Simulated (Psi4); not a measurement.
# UM06-L/cc-pVTZ (sweep point 2) run of GaHOF (SMILES [OH][Ga][F])

What is the energy change on altering one bond length of GaHOF at UM06-L/cc-pVTZ (sweep point 2)? The job is set up through a Python script.

The results are computed with Psi4 1.11.

## Step 1: The structure to begin with

GaHOF: 4 atoms, total charge 0, spin state doublet. SMILES: `[OH][Ga][F]`. The coordinates come from a PBE0-D4/def2-TZVP relaxation.

Bond lengths: O1–Ga2 1.795 Å, Ga2–F3 1.759 Å, O1–H4 0.961 Å. Angles: O1–Ga2–F3 114.7°, Ga2–O1–H4 113.8°.

## Step 2: A single-point energy at UM06-L/cc-pVTZ (sweep point 2)

Input file fgaho.py:

```python
import psi4

psi4.set_memory('1600 MB')
psi4.set_num_threads(1)
psi4.core.set_output_file('output.dat', False)

m = psi4.geometry("""
0 2
O     -1.75461071     0.11565124    -0.62984572
Ga     1.51631624     0.40496831     0.22185385
F      2.74029185    -2.16940559     1.93318983
H     -2.39692862     1.53502453    -1.56355940
units bohr
symmetry c1
""")

options = {'basis': 'cc-pVTZ', 'reference': 'uks', 'puream': True, 'scf_type': 'pk', 'dft_radial_points': 99, 'dft_spherical_points': 590, 'maxiter': 150}
psi4.set_options(options)

E, wfn = psi4.energy('m06-l', molecule=m, return_wfn=True)
print(f'total energy {E:.8f} hartree = {E * 27.211386:.5f} eV')
```

Command:

```console
$ python fgaho.py
```

output.dat:

```text
[...]
  Running in c1 symmetry.
[...]
  Nuclear repulsion =  182.368867515126112
[...]
  Multiplicity = 2
[...]
  Nalpha       = 25
  Nbeta        = 24
[...]
    Number of basis functions: 117
[...]
   @UKS iter   1: -2099.40170554511315   -2.46454e+00   1.68148e-02 DIIS/ADIIS
[...]
   @UKS iter  11: -2100.57711685245022   -3.01197e-08   6.34472e-07 DIIS
[...]
   @S^2 Observed:                7.522114634E-01
[...]
    Orbital Energies [Eh]
    ---------------------
    Alpha Occupied:
       1A   -371.930873     2A    -45.832053     3A    -40.487411
       4A    -40.485093     5A    -40.483377     6A    -24.458579
       7A    -18.988397     8A     -5.513519     9A     -3.754296
      10A     -3.747968    11A     -3.743913    12A     -1.112290
      13A     -0.981082    14A     -0.776435    15A     -0.776404
      16A     -0.773650    17A     -0.768105    18A     -0.767048
      19A     -0.475111    20A     -0.401182    21A     -0.349781
      22A     -0.343800    23A     -0.338671    24A     -0.298260
      25A     -0.210653
    Alpha Virtual:
[...]
  @UKS Final Energy: -2100.57711685245022
   => Energetics <=
    Nuclear Repulsion Energy =            182.3688675151261123
    One-Electron Energy =               -3292.2916002992560607
    Two-Electron Energy =                1103.8538963995847553
    DFT Exchange-Correlation Energy =     -94.5082804679052231
    Empirical Dispersion Energy =           0.0000000000000000
    VV10 Nonlocal Energy =                  0.0000000000000000
    Total Energy =                      -2100.5771168524502173
[...]
 Multipole Moments:
 ------------------------------------------------------------------------------------
     Multipole            Electronic (a.u.)      Nuclear  (a.u.)        Total (a.u.)
 ------------------------------------------------------------------------------------
 L = 1.  Multiply by 2.5417464519 to convert [e a0] to [Debye]
 Dipole X            :          3.5373615           -3.6501635           -0.1128020
 Dipole Y            :          0.9699722            0.1154909            1.0854631
 Dipole Z            :          0.5799960           -1.1780786           -0.5980825
 Magnitude           :                                                    1.2444505
[...]
```

On the terminal:

```text
total energy -2100.57711685 hartree = -57159.61475 eV
```

Run time: 74 s. Hardware: 1 thread of AMD EPYC 7R43 (Zen 3), shared host; peak memory 1.5 GiB.

## Step 3: The distorted shape

Input file job.py:

```python
import psi4

psi4.set_memory(1600000000)
psi4.set_num_threads(1)
psi4.core.set_output_file('psi4.out', False)

m = psi4.geometry("""
0 2
O     -4.37138817    -0.11580620    -1.31121482
Ga     1.51631624     0.40496831     0.22185385
F      2.74029185    -2.16940559     1.93318983
H     -5.01370608     1.30356710    -2.24492850
units bohr
symmetry c1
""")

options = {'basis': 'cc-pVTZ', 'reference': 'uks', 'puream': True, 'scf_type': 'pk', 'dft_radial_points': 99, 'dft_spherical_points': 590, 'maxiter': 150}
psi4.set_options(options)

E = psi4.energy("m06-l", molecule=m)
print('E =', round(E, 9))
for k, v in sorted(psi4.core.scalar_variables().items()):
    print(f'{k:45s} {v:18.10f}')
```

Command:

```console
$ python job.py
```

psi4.out:

```text
[...]
  Running in c1 symmetry.
[...]
  Nuclear repulsion =  143.197573262302654
[...]
  Multiplicity = 2
[...]
  Nalpha       = 25
  Nbeta        = 24
[...]
    Number of basis functions: 117
[...]
   @UKS iter   1: -2099.42774251953142   -2.93124e+00   1.59198e-02 ADIIS/DIIS
[...]
   @UKS iter  12: -2100.50564276739033   -4.95320e-08   7.81080e-07 DIIS
[...]
   @S^2 Observed:                7.546782466E-01
[...]
    Orbital Energies [Eh]
    ---------------------
    Alpha Occupied:
       1A   -371.903245     2A    -45.804619     3A    -40.458906
       4A    -40.458890     5A    -40.455956     6A    -24.427917
       7A    -19.056883     8A     -5.480397     9A     -3.718140
      10A     -3.718064    11A     -3.709908    12A     -1.082848
      13A     -1.020033    14A     -0.742423    15A     -0.742401
      16A     -0.737296    17A     -0.737167    18A     -0.732554
      19A     -0.464993    20A     -0.392420    21A     -0.386072
      22A     -0.327584    23A     -0.317692    24A     -0.317023
      25A     -0.230937
    Alpha Virtual:
[...]
  @UKS Final Energy: -2100.50564276739033
   => Energetics <=
    Nuclear Repulsion Energy =            143.1975732623026545
    One-Electron Energy =               -3214.8112654851006482
    Two-Electron Energy =                1065.5190739027686959
    DFT Exchange-Correlation Energy =     -94.4110244473609015
    Empirical Dispersion Energy =           0.0000000000000000
    VV10 Nonlocal Energy =                  0.0000000000000000
    Total Energy =                      -2100.5056427673903272
[...]
 Multipole Moments:
 ------------------------------------------------------------------------------------
     Multipole            Electronic (a.u.)      Nuclear  (a.u.)        Total (a.u.)
 ------------------------------------------------------------------------------------
 L = 1.  Multiply by 2.5417464519 to convert [e a0] to [Debye]
 Dipole X            :          5.6592853           -6.4235457           -0.7642604
 Dipole Y            :          1.1822370           -0.1298185            1.0524186
 Dipole Z            :          1.1197367           -1.9002252           -0.7804885
 Magnitude           :                                                    1.5168523
[...]
```

The script printed:

```text
E = -2100.505642767
CURRENT ENERGY                                  -2100.5056427674
CURRENT REFERENCE ENERGY                        -2100.5056427674
DD SOLVATION ENERGY                                 0.0000000000
DFT FUNCTIONAL TOTAL ENERGY                     -2100.5056427674
DFT TOTAL ENERGY                                -2100.5056427674
DFT VV10 ENERGY                                     0.0000000000
DFT XC ENERGY                                     -94.4110244474
GRID ELECTRONS ALPHA                               24.9999994586
GRID ELECTRONS BETA                                23.9999998349
GRID ELECTRONS TOTAL                               48.9999992936
NUCLEAR REPULSION ENERGY                          143.1975732623
ONE-ELECTRON ENERGY                             -3214.8112654851
PCM POLARIZATION ENERGY                             0.0000000000
PE ENERGY                                           0.0000000000
SCF ITERATION ENERGY                            -2100.5056427674
SCF ITERATIONS                                     12.0000000000
SCF TOTAL ENERGY                                -2100.5056427674
TWO-ELECTRON ENERGY                              1065.5190739028
XC GRID RADIAL POINTS                              99.0000000000
XC GRID SPHERICAL POINTS                          590.0000000000
XC GRID TOTAL POINTS                           225978.0000000000
```

Wall time 68 s (1 thread of AMD EPYC 7R43 (Zen 3), shared host); peak memory 1.5 GiB.

## Step 4: Outcome

At UM06-L/cc-pVTZ (sweep point 2):

| quantity | value |
| --- | --- |
| first shape: total energy | -2100.57712 Eh |
| first shape: dipole moment | 3.16 D |
| first shape: HOMO energy (highest over α and β) | -5.73 eV |
| first shape: LUMO energy (lowest over α and β) | -4.75 eV |
| first shape: ⟨S²⟩ | 0.752 |
| distorted shape: total energy | -2100.50564 Eh |
| distorted shape: dipole moment | 3.86 D |
| distorted shape: HOMO energy (highest over α and β) | -6.25 eV |
| distorted shape: LUMO energy (lowest over α and β) | -5.59 eV |
| distorted shape: ⟨S²⟩ | 0.755 |
| energy change with the O1–Ga2 bond stretched from 1.795 to 3.231 Å | 1.945 eV |

In words: With the O1–Ga2 bond stretched from 1.795 to 3.231 Å the energy rises by 1.94 eV (188 kJ/mol). The first shape isn't relaxed at this level, so the change isn't measured from a minimum.
